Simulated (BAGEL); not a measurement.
# GeSiH3ClO (SMILES Cl[SiH]1[O][GeH2]1), step by step

Wanted: the energy (HF/6-31G*), then the energy (NEVPT2(2,2)/6-31G*) of GeSiH3ClO. 

The results are computed with BAGEL 1.2.2.

2 further runs of the same task are left out: 2 set aside as unsound or not needed.

### Step 1. The structure to begin with

The species is GeSiH3ClO (7 atoms), meant as a singlet with charge 0. SMILES: `Cl[SiH]1[O][GeH2]1`. The Cl1–Si2 distance was set to 4.689 Å, away from the relaxed value. At this shape a bond of the SMILES string is far longer than usual.

Bond lengths: Si2–O3 1.633 Å, Si2–Ge4 2.255 Å, O3–Ge4 1.905 Å, Si2–H5 1.478 Å, Ge4–H6 1.535 Å, Ge4–H7 1.534 Å. Angles: Si2–O3–Ge4 78.8°, O3–Si2–Ge4 56.0°, Si2–Ge4–O3 45.3°, O3–Si2–H5 118.0°, Ge4–Si2–H5 126.8°, Si2–Ge4–H6 124.6°, Si2–Ge4–H7 122.6°, O3–Ge4–H6 108.7°, O3–Ge4–H7 108.5°, H6–Ge4–H7 111.7°.

### Step 2. The energy at HF/6-31G(d) (density fitting with svp-jkfit, spherical functions) (run 1)

input.json

```json
{ "bagel": [

{
  "title": "molecule",
  "basis": "6-31gs.json",
  "df_basis": "svp-jkfit",
  "angstrom": true,
  "geometry": [
    { "atom": "Cl", "xyz": [       2.527477,      -4.374553,       1.640436 ] },
    { "atom": "Si", "xyz": [      -0.269300,      -1.038200,      -0.101800 ] },
    { "atom": "O", "xyz": [       0.399800,       0.013200,      -1.157400 ] },
    { "atom": "Ge", "xyz": [       0.044800,       1.152900,       0.326900 ] },
    { "atom": "H", "xyz": [      -1.538000,      -1.691900,      -0.484400 ] },
    { "atom": "H", "xyz": [      -0.900200,       2.274100,      -0.128200 ] },
    { "atom": "H", "xyz": [       1.377500,       1.710600,       0.843500 ] }
  ]
},

{
  "title": "hf",
  "charge": 0
},

{
  "title": "print",
  "file": "orbitals.molden",
  "orbitals": true
}

]}
```

The basis set 6-31G* is read from a file made from the Basis Set Exchange's data (not shown).

Command:

```console
BAGEL_NUM_THREADS=1 BAGEL input.json > input.out
```

Output:

```text
* using 1 threads per process

  ===============================================================
  ===============================================================

  *** Geometry ***

  { "atom" : "Cl", "xyz" : [      4.776239,     -8.266707,      3.099975 ] },
  { "atom" : "Si", "xyz" : [     -0.508903,     -1.961914,     -0.192374 ] },
  { "atom" : "O", "xyz" : [      0.755513,      0.024944,     -2.187169 ] },
  { "atom" : "Ge", "xyz" : [      0.084660,      2.178665,      0.617751 ] },
  { "atom" : "H", "xyz" : [     -2.906399,     -3.197228,     -0.915383 ] },
  { "atom" : "H", "xyz" : [     -1.701131,      4.297426,     -0.242263 ] },
  { "atom" : "H", "xyz" : [      2.603098,      3.232566,      1.593984 ] },

  Number of auxiliary basis functions:      653

  Since a DF basis is specified, we compute 2- and 3-index integrals:
    o Being stored without compression. Storage requirement is 0.040 GB

  Number of basis functions:       88
  Number of electrons      :       74

    * METHOD: MOLECULE                             0.49

  *** RHF ***

  === Nuclear Repulsion ===
   344.5561815446

      * DIIS with orbital gradients will be used.

  === RHF iteration (6-31gs.json) ===
      0      -2899.58704632          0.02008852           0.16
      1      -2899.07402634          0.02247683           0.16
      2      -2899.84090099          0.00547554           0.14
      3      -2899.89465696          0.00221262           0.15
      4      -2899.90722719          0.00066083           0.14
      5      -2899.91063648          0.00042343           0.15
      6      -2899.91223824          0.00034364           0.15
      7      -2899.91258411          0.00010937           0.19
      8      -2899.91267042          0.00004062           0.17
      9      -2899.91268207          0.00002951           0.14
     10      -2899.91268730          0.00002077           0.14
     11      -2899.91269335          0.00001381           0.14
     12      -2899.91269746          0.00000796           0.14
     13      -2899.91269890          0.00000350           0.14
     14      -2899.91269908          0.00000175           0.14
     15      -2899.91269911          0.00000088           0.14
     16      -2899.91269911          0.00000044           0.14
     17      -2899.91269911          0.00000024           0.16
     18      -2899.91269911          0.00000015           0.14
     19      -2899.91269911          0.00000011           0.14
     20      -2899.91269911          0.00000008           0.14
     21      -2899.91269911          0.00000006           0.14
     22      -2899.91269911          0.00000004           0.14
     23      -2899.91269911          0.00000003           0.14
     24      -2899.91269911          0.00000002           0.14
     25      -2899.91269911          0.00000001           0.14
    * SCF iteration converged.

    * Permanent dipole moment:
           (    4.023391,    -5.554484,     1.346937) a.u.

    * METHOD: HF                                   4.18

    * METHOD: PRINT                                0.03

  ===============================================================
```

Run time: 5.1 s. Hardware: 1 thread of AMD EPYC 7R43 (Zen 3), shared host; peak memory 0.18 GiB.

### Step 3. The energy at NEVPT2(2,2)/6-31G(d) (density fitting with svp-jkfit, spherical functions) (run 2)

job.json

```json
{ "bagel" : [

{
  "title" : "molecule",
  "basis" : "6-31gs.json",
  "df_basis" : "svp-jkfit",
  "angstrom" : true,
  "geometry" : [
    { "atom" : "Cl", "xyz" : [    2.527477,   -4.374553,    1.640436 ] },
    { "atom" : "Si", "xyz" : [   -0.269300,   -1.038200,   -0.101800 ] },
    { "atom" : "O", "xyz" : [    0.399800,    0.013200,   -1.157400 ] },
    { "atom" : "Ge", "xyz" : [    0.044800,    1.152900,    0.326900 ] },
    { "atom" : "H", "xyz" : [   -1.538000,   -1.691900,   -0.484400 ] },
    { "atom" : "H", "xyz" : [   -0.900200,    2.274100,   -0.128200 ] },
    { "atom" : "H", "xyz" : [    1.377500,    1.710600,    0.843500 ] }
  ]
},
{ "title" : "hf" },
{ "title" : "nevpt2", "nstate" : 1, "nact" : 2, "nclosed" : 36, "active" : [37, 38], "maxiter" : 200, "natocc" : true, "ncore" : 20 },
{ "title" : "print", "file" : "orbitals.molden", "orbitals" : true }

]}
```

The basis set 6-31G* is read from a file made from the Basis Set Exchange's data (not shown).

Command:

```console
BAGEL_NUM_THREADS=1 BAGEL job.json > job.out
```

Output:

```text
* using 1 threads per process

  ===============================================================
  ===============================================================

  *** Geometry ***

  { "atom" : "Cl", "xyz" : [      4.776239,     -8.266707,      3.099975 ] },
  { "atom" : "Si", "xyz" : [     -0.508903,     -1.961914,     -0.192374 ] },
  { "atom" : "O", "xyz" : [      0.755513,      0.024944,     -2.187169 ] },
  { "atom" : "Ge", "xyz" : [      0.084660,      2.178665,      0.617751 ] },
  { "atom" : "H", "xyz" : [     -2.906399,     -3.197228,     -0.915383 ] },
  { "atom" : "H", "xyz" : [     -1.701131,      4.297426,     -0.242263 ] },
  { "atom" : "H", "xyz" : [      2.603098,      3.232566,      1.593984 ] },

  Number of auxiliary basis functions:      653

  Since a DF basis is specified, we compute 2- and 3-index integrals:
    o Being stored without compression. Storage requirement is 0.040 GB

  Number of basis functions:       88
  Number of electrons      :       74

    * METHOD: MOLECULE                             0.48

  *** RHF ***

  === Nuclear Repulsion ===
   344.5561815446

      * DIIS with orbital gradients will be used.

  === RHF iteration (6-31gs.json) ===
      0      -2899.58704632          0.02008852           0.15
      1      -2899.07402634          0.02247683           0.14
      2      -2899.84090099          0.00547554           0.14
      3      -2899.89465696          0.00221262           0.14
      4      -2899.90722719          0.00066083           0.14
      5      -2899.91063648          0.00042343           0.14
      6      -2899.91223824          0.00034364           0.14
      7      -2899.91258411          0.00010937           0.14
      8      -2899.91267042          0.00004062           0.18
      9      -2899.91268207          0.00002951           0.14
     10      -2899.91268730          0.00002077           0.14
     11      -2899.91269335          0.00001381           0.14
     12      -2899.91269746          0.00000796           0.14
     13      -2899.91269890          0.00000350           0.14
     14      -2899.91269908          0.00000175           0.14
     15      -2899.91269911          0.00000088           0.14
     16      -2899.91269911          0.00000044           0.14
     17      -2899.91269911          0.00000024           0.14
     18      -2899.91269911          0.00000015           0.16
     19      -2899.91269911          0.00000011           0.14
     20      -2899.91269911          0.00000008           0.14
     21      -2899.91269911          0.00000006           0.14
     22      -2899.91269911          0.00000004           0.14
     23      -2899.91269911          0.00000003           0.14
     24      -2899.91269911          0.00000002           0.14
     25      -2899.91269911          0.00000001           0.14
    * SCF iteration converged.

    * Permanent dipole moment:
           (    4.023391,    -5.554484,     1.346937) a.u.

    * METHOD: HF                                   4.03

    * freezing 20 orbitals
  ---------------------------
      CASSCF calculation
  ---------------------------

    ==== Active orbitals : =====
         Orbital 37
         Orbital 38
    ============================

    * nstate   :      1
    * nclosed  :     36
    * nact     :      2
    * nvirt    :     50
  === CASSCF iteration (6-31gs.json) ===

    * Using the second-order algorithm

      0  0     -2899.94250383     1.17e-02      0.03

      1  0     -2899.98583415     1.67e-03      0.78

      2  0     -2899.98819678     4.37e-04      0.85

      3  0     -2899.98835158     1.15e-04      0.83

      4  0     -2899.98836253     3.06e-05      0.85

      5  0     -2899.98836331     8.17e-06      0.82

      6  0     -2899.98836337     2.19e-06      0.80

      7  0     -2899.98836337     5.86e-07      0.84

      8  0     -2899.98836337     1.57e-07      0.82

      9  0     -2899.98836337     4.21e-08      0.84

     10  0     -2899.98836337     1.13e-08      0.73

     11  0     -2899.98836337     3.02e-09      0.76

    * Second-order optimization converged. *

     guess   0:   closed 1.                   open ..

  === FCI iteration ===

      0  0     -2899.84559134     9.80e-02      0.00
      1  0     -2899.96636004     3.07e-02      0.00
      2  0 *   -2899.98836337     6.38e-16      0.00

     * ci vector, state   0, <S^2> = 0.0000
       2.    -0.7612442275
       .2     0.6484652852

  === DF-NEVPT2 calculation ===

    * 3-index integral transformation done
    * assembly done

      NEVPT2 correlation energy:   -0.6072787520      0.16

          (+0)     -0.5281029754
          (+0)'    -0.0116567884
          (+1)     -0.0236780181
          (+1)'    -0.0000000000
          (+2)     -0.0000556526
          (-1)     -0.0437161292
          (-1)'     0.0000000000
          (-2)     -0.0000691882

      NEVPT2 total energy:       -2900.5956421222

    * METHOD: NEVPT2                               9.67

    * METHOD: PRINT                                0.03

  ===============================================================
```

Wall time 15 s (1 thread of AMD EPYC 7R43 (Zen 3), shared host); peak memory 0.2 GiB.

### Step 4. Outcome

```
                               quantity           value
         run 1, HF/6-31G*: total energy  -2899.91270 Eh
        run 1, HF/6-31G*: dipole moment         17.77 D
          run 1, HF/6-31G*: HOMO energy        -7.46 eV
          run 1, HF/6-31G*: LUMO energy        -3.31 eV
        run 1, HF/6-31G*: HOMO–LUMO gap         4.15 eV
run 2, NEVPT2(2,2)/6-31G*: total energy  -2900.59564 Eh
```

**Reading.** One bond (run 1, HF/6-31G*) is far stretched, which a spin-restricted single reference describes badly; a broken-symmetry solution may lie lower.
